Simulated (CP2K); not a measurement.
# GaBH4O (SMILES [BH2][GaH][OH]): PM3

What is the vertical ionisation energy of GaBH4O at PM3? 

The results are computed with CP2K 2026.2.

4 further runs of the same task are left out: 4 set aside as unsound or not needed.

## Step 1: The molecule

The species is GaBH4O (7 atoms), meant as a singlet with charge 0. As SMILES, `[BH2][GaH][OH]`. Geometry: a GFN2-xTB relaxation, a rough one for these elements and not checked as a minimum. This is one conformer, not always the lowest.

Bond lengths: B1–Ga2 2.085 Å, Ga2–O3 1.725 Å, B1–H4 1.168 Å, B1–H5 1.168 Å, Ga2–H6 1.600 Å, O3–H7 0.952 Å. Angles: B1–Ga2–O3 105.7°, B1–Ga2–H6 141.0°, O3–Ga2–H6 113.2°, Ga2–B1–H4 120.7°, Ga2–B1–H5 120.5°, Ga2–O3–H7 156.2°, H4–B1–H5 118.2°.

## Step 2: The energy at PM3

molecule.xyz reads:

```xyz
7

B     -1.486660     0.050800     0.110950
Ga     0.539700     0.022610     0.600380
O      1.382130    -0.098190    -0.900390
H     -2.080420    -0.945260    -0.026390
H     -2.012040     1.051540    -0.183600
H      1.513990     0.074810     1.868890
H      2.143310    -0.156310    -1.469840
```

qs.inp reads:

```
&GLOBAL
  PROJECT_NAME qs
  RUN_TYPE ENERGY
  PRINT_LEVEL MEDIUM
&END GLOBAL
&FORCE_EVAL
  METHOD Quickstep
  &DFT
    ! Quickstep
    &QS
      METHOD PM3
      EPS_DEFAULT 1.0E-10
      &SE
        &COULOMB
          CUTOFF [angstrom] 50
          RC_RANGE [angstrom] 0
        &END COULOMB
        &EXCHANGE
          CUTOFF [angstrom] 50
          RC_RANGE [angstrom] 0
        &END EXCHANGE
      &END SE
    &END QS
    ! no periodic images
    &POISSON
      PERIODIC NONE
      POISSON_SOLVER ANALYTIC
    &END POISSON
    &SCF
      SCF_GUESS ATOMIC
      EPS_SCF 1.0E-07
      MAX_SCF 100
      ADDED_MOS 2
      &DIAGONALIZATION
        ALGORITHM STANDARD
      &END DIAGONALIZATION
      &MIXING
        METHOD DIRECT_P_MIXING
        ALPHA 0.4
      &END MIXING
    &END SCF
    ! extra output
    &PRINT
      &MOMENTS
        PERIODIC F
        REFERENCE COM
        MAX_MOMENT 1
      &END MOMENTS
      &MO ON
        ENERGIES T
        OCCUPATION_NUMBERS T
        NDIGITS 6
        &EACH
          QS_SCF 0
        &END EACH
        ADD_LAST NUMERIC
      &END MO
      &HIRSHFELD OFF
      &END HIRSHFELD
    &END PRINT
  &END DFT
  ! atoms, cell and kinds
  &SUBSYS
    &CELL
      ABC 14.2 12 13.3
      PERIODIC NONE
    &END CELL
    &TOPOLOGY
      COORD_FILE_NAME molecule.xyz
      COORD_FILE_FORMAT XYZ
      &CENTER_COORDINATES
      &END CENTER_COORDINATES
    &END TOPOLOGY
  &END SUBSYS
&END FORCE_EVAL
```

Command:

```
$ OMP_NUM_THREADS=1 cp2k.psmp -i qs.inp > qs.out 2>&1
```

The program printed:

```text
CP2K| version string:                                       CP2K version 2026.2
[...]
 GLOBAL| Method name                                                        CP2K
[...]
 GLOBAL| Run type                                                         ENERGY
[...]
                             - Atoms:                                          7
[...]
                             - Spherical basis functions:                     16
[...]
 Number of electrons:                                                         16
[...]
     1 P_Mix/Diag. 0.40E+00    0.0     0.73796553       -14.0861830295 -1.41E+01
[...]
    33 DIIS/Diag.  0.89E-07    0.0     0.00000010       -17.2846060991 -8.17E-14
  *** SCF run converged in    33 steps ***
  Core-core repulsion energy [eV]:                            557.16691982066118
  Core Hamiltonian energy [eV]:                              -742.28491807488422
  Two-electron integral energy [eV]:                         -570.44010623520069
  Electronic energy [eV]:                                   -1027.50497119248462
  Total energy [eV]:                                         -470.33805137182344
  Atomic reference energy [eV]:                               471.41401717167230
  Heat of formation [kcal/mol]:                                24.81236275878046
[...]
 SE_DIPOLE| Moment [Debye]          1.90211208      -0.14511603      -1.33654018
 SE_DIPOLE| Derivative [a.u.]       0.00000000       0.00000000       0.00000000
 ENERGY| Total FORCE_EVAL ( QS ) energy [hartree]            -17.284606099094091
[...]
```

Run time: 0.28 s. Hardware: 1 thread of Arm Neoverse V1, shared host.

## Step 3: The doublet cation at the same level

molecule.xyz is that of step 2.

run.inp reads:

```
&GLOBAL
 PROJECT_NAME run
 RUN_TYPE ENERGY
 PRINT_LEVEL MEDIUM
&END GLOBAL

&FORCE_EVAL
 METHOD QUICKSTEP
 &DFT
  CHARGE 1
  MULTIPLICITY 2
  SPIN_POLARIZED T
  &QS
   METHOD PM3
   EPS_DEFAULT 1.0E-10
   &SE
    &COULOMB
     CUTOFF [angstrom] 50
     RC_RANGE [angstrom] 0
    &END COULOMB
    &EXCHANGE
     CUTOFF [angstrom] 50
     RC_RANGE [angstrom] 0
    &END EXCHANGE
   &END SE
  &END QS
  &POISSON
   PERIODIC NONE
   POISSON_SOLVER ANALYTIC
  &END POISSON
  &SCF
   SCF_GUESS ATOMIC
   EPS_SCF 1.0E-07
   MAX_SCF 40
   &OT
    MINIMIZER CG
    PRECONDITIONER FULL_ALL
   &END OT
   &OUTER_SCF
    EPS_SCF 1.0E-07
    MAX_SCF 8
   &END OUTER_SCF
  &END SCF
  &PRINT
   &MOMENTS
    PERIODIC F
    REFERENCE COM
    MAX_MOMENT 1
   &END MOMENTS
   &MO_CUBES
    NLUMO 1
    NHOMO -1
    WRITE_CUBE F
   &END MO_CUBES
   &HIRSHFELD OFF
   &END HIRSHFELD
  &END PRINT
 &END DFT
 &SUBSYS
  &CELL
   ABC 14.2 12 13.3
   PERIODIC NONE
  &END CELL
  &TOPOLOGY
   COORD_FILE_NAME molecule.xyz
   COORD_FILE_FORMAT XYZ
   &CENTER_COORDINATES
   &END CENTER_COORDINATES
  &END TOPOLOGY
 &END SUBSYS
&END FORCE_EVAL
```

Command:

```
$ OMP_NUM_THREADS=1 cp2k.psmp run.inp > run.out
```

The program printed:

```text
CP2K| version string:                                       CP2K version 2026.2
[...]
 GLOBAL| Method name                                                        CP2K
[...]
 GLOBAL| Run type                                                         ENERGY
[...]
                             - Atoms:                                          7
[...]
                             - Spherical basis functions:                     16
[...]
 Number of electrons:                                                          8
[...]
     1 OT CG       0.15E+00    0.0     0.14375163       -14.5310522584 -1.45E+01
[...]
     8 OT CG       0.10E+01    0.0     0.00000008       -16.9746957239 -6.94E-12
  *** SCF run converged in     8 steps ***
  Core-core repulsion energy [eV]:                            557.16691982066118
  Core Hamiltonian energy [eV]:                              -722.70718056293572
  Two-electron integral energy [eV]:                         -592.72940089801966
  Electronic energy [eV]:                                   -1019.07188101194549
  Total energy [eV]:                                         -461.90496119128443
  Atomic reference energy [eV]:                               471.41401717167230
  Heat of formation [kcal/mol]:                               219.28405764577488
[...]
 SE_DIPOLE| Moment [Debye]          5.46011606      -0.27886109      -1.81235990
 SE_DIPOLE| Derivative [a.u.]       0.00000000       0.00000000       0.00000000
 *** WARNING in qs_scf_post_se.F:140 :: Printing of MO cube files not ***
 *** implemented for Semi-Empirical method.                           ***
 ENERGY| Total FORCE_EVAL ( QS ) energy [hartree]            -16.974695723899881
[...]
```

It took 1.1 s on 1 thread of Arm Neoverse V1, shared host.

## Step 4: Results

At PM3:

```
                                          quantity           value
                      singlet GaBH4O: total energy    -17.28461 Eh
                     singlet GaBH4O: dipole moment          2.33 D
                       singlet GaBH4O: HOMO energy        -9.34 eV
                       singlet GaBH4O: LUMO energy        -1.77 eV
                     singlet GaBH4O: HOMO–LUMO gap         7.57 eV
                 singlet GaBH4O: heat of formation   24.8 kcal/mol
                      doublet cation: total energy    -16.97470 Eh
                 doublet cation: heat of formation  219.3 kcal/mol
vertical ionisation energy (to the doublet cation)        8.433 eV
```

The vertical ionisation energy comes to 8.43 eV (194 kcal/mol).
